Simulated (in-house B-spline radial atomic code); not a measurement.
# Mg⁸⁺: excited configurations

How much energy does it take to promote electrons of Mg⁸⁺ to other shells? Each configuration is solved by itself and compared with the reference.

The numbers are computed with in-house B-spline radial atomic code version 1 (Dirac-Hartree-Fock, average of configuration, Fermi nucleus, basis-set limit), except any that are marked as measured or tabulated.

## Step 1: What is computed

| Property | Result |
| --- | --- |
| element | magnesium (Z = 12) |
| charge | +8 |
| electrons | 4 |
| configuration | [He] 2s2 |
| Hamiltonian | Dirac-Coulomb |
| nucleus | Fermi, rms radius 3.057 fm |

Outer shells as boxes (Hund's rule):

[He] 2s2
```
[He] core
2s [↑↓]
```

Input settings:

```ini
Z = 12
electrons = 4.0
configuration = [He] 2s2
hamiltonian = dirac
method = hf
spin_polarised = False
nucleus = fermi
rms_radius = 3.057
mass_number = 24
atomic_mass = 23.985041689
speed_of_light = 137.035999084
```

From the earlier run of the reference: total energy -162.276389 hartree. Levels, eight at most:

```csv
orbital,occupation,energy (eV),<r> (bohr)
1s1/2,2,-1648.91,0.1290
2s1/2,2,-324.28,0.5733
```

## Step 2: Run with [He] 4s2

Changes to the settings of step 1:

```diff
@@ -2,3 +2,3 @@
 electrons = 4.0
-configuration = [He] 2s2
+configuration = [He] 4s2
 hamiltonian = dirac
```

Main fields of the result record, rounded:

```text
status: converged
iterations: 9
energy [hartree]: {"total": -142.969033325, "kinetic": 143.500020093, "nuclear": -296.424222419, "coulomb": 17.6698408493, "exact_exchange": -7.71467184793}
breit [hartree]: {"gaunt": 0.02168666, "retardation": -4.891297e-05, "frequency_dependence": 2.144601e-07}
qed [hartree]: {"self_energy": 0.02090188, "uehling": -0.001211191, "wichmann_kroll": 1.642062e-06}
recoil [hartree]: 0.003269952
total_with_corrections [hartree]: -142.924433085
orbitals [hartree, bohr; first row names the columns]:
  - ["name", "occ", "eps", "<r>"]
  - ["1s1/2", 2.0, -63.644782, 0.12876]
  - ["4s1/2", 2.0, -2.86215, 2.3719]
sum_r [bohr^k]: {"-1": 24.70203, "1": 5.00125, "2": 12.69709}
energy_minus_base [hartree]: 19.307356
energy_minus_base_with_corrections [hartree]: 19.3023137
```

Wall time 0.24 s (1 thread, shared host).

energy_minus_base is the energy less that of the reference run.

## Step 3: Run with [He] 2p1 4f1

Changes to the settings of step 2:

```diff
@@ -2,3 +2,3 @@
 electrons = 4.0
-configuration = [He] 4s2
+configuration = [He] 2p1 4f1
 hamiltonian = dirac
```

From the record:

```text
status: converged
iterations: 7
energy [hartree]: {"total": -152.157252217, "kinetic": 152.693046807, "nuclear": -318.719044982, "coulomb": 21.293981221, "exact_exchange": -7.42523526252}
breit [hartree]: {"gaunt": 0.02370033, "retardation": -0.0005765872, "frequency_dependence": -4.304962e-06}
qed [hartree]: {"self_energy": 0.02060205, "uehling": -0.001194102, "wichmann_kroll": 1.618943e-06}
recoil [hartree]: 0.003296978
total_with_corrections [hartree]: -152.111426234
orbitals [hartree, bohr; first row names the columns]:
  - ["name", "occ", "eps", "<r>"]
  - ["1s1/2", 2.0, -61.779756, 0.12914]
  - ["2p1/2", 0.33333, -12.208405, 0.48657]
  - ["2p3/2", 0.66667, -12.188817, 0.48759]
  - ["4f5/2", 0.42857, -2.5337777, 1.9959]
  - ["4f7/2", 0.57143, -2.5335496, 1.9962]
sum_r [bohr^k]: {"-1": 26.55993, "1": 2.74161, "2": 4.759469}
energy_minus_base [hartree]: 10.1191371
energy_minus_base_with_corrections [hartree]: 10.1153205
```

Run time: 1.1 s. Hardware: 1 thread, shared host.

## Step 4: Configuration [He] 3p1 4p1

Changes to the settings of step 3:

```diff
@@ -2,3 +2,3 @@
 electrons = 4.0
-configuration = [He] 2p1 4f1
+configuration = [He] 3p1 4p1
 hamiltonian = dirac
```

From the record:

```text
status: converged
iterations: 14
energy [hartree]: {"total": -145.2264547, "kinetic": 145.753561147, "nuclear": -302.03871914, "coulomb": 18.4053000539, "exact_exchange": -7.34659676061}
breit [hartree]: {"gaunt": 0.02220621, "retardation": -0.0002247345, "frequency_dependence": -1.586841e-06}
qed [hartree]: {"self_energy": 0.02064574, "uehling": -0.001196918, "wichmann_kroll": 1.622743e-06}
recoil [hartree]: 0.0032623
total_with_corrections [hartree]: -145.181762066
orbitals [hartree, bohr; first row names the columns]:
  - ["name", "occ", "eps", "<r>"]
  - ["1s1/2", 2.0, -63.115744, 0.12886]
  - ["3p1/2", 0.33333, -4.8892217, 1.1393]
  - ["3p3/2", 0.66667, -4.8837549, 1.1406]
  - ["4p1/2", 0.33333, -3.0522627, 2.4831]
  - ["4p3/2", 0.66667, -3.0498968, 2.4852]
sum_r [bohr^k]: {"-1": 25.1699, "1": 3.882373, "2": 8.243428}
energy_minus_base [hartree]: 17.0499346
energy_minus_base_with_corrections [hartree]: 17.0449847
```

Run time: 1.2 s. Hardware: 1 thread, shared host.

## Step 5: All configurations in order

| net move | configuration | energy above the reference (eV) | with Breit, QED, recoil (eV) | largest <r> (bohr) |
| --- | --- | --- | --- | --- |
| 2×2s → 2p, 4f | [He] 2p1 4f1 | 275.36 | 275.25 | 2.00 |
| 2×2s → 3p, 4p | [He] 3p1 4p1 | 463.95 | 463.82 | 2.49 |
| 2×2s → 2×4s | [He] 4s2 | 525.38 | 525.24 | 2.37 |

The energies run from 275.36 eV (2×2s → 2p, 4f) to 525.38 eV (2×2s → 2×4s). 2 of them lie more than 2 % above the ionisation threshold that Koopmans' theorem gives (324.28 eV), where such states can decay by emitting an electron. Two partly filled shells share a symmetry and can mix in the average, which may lower the energy, for: 2×2s → 3p, 4p. These are averages over configurations, without correlation, not spectroscopic levels.
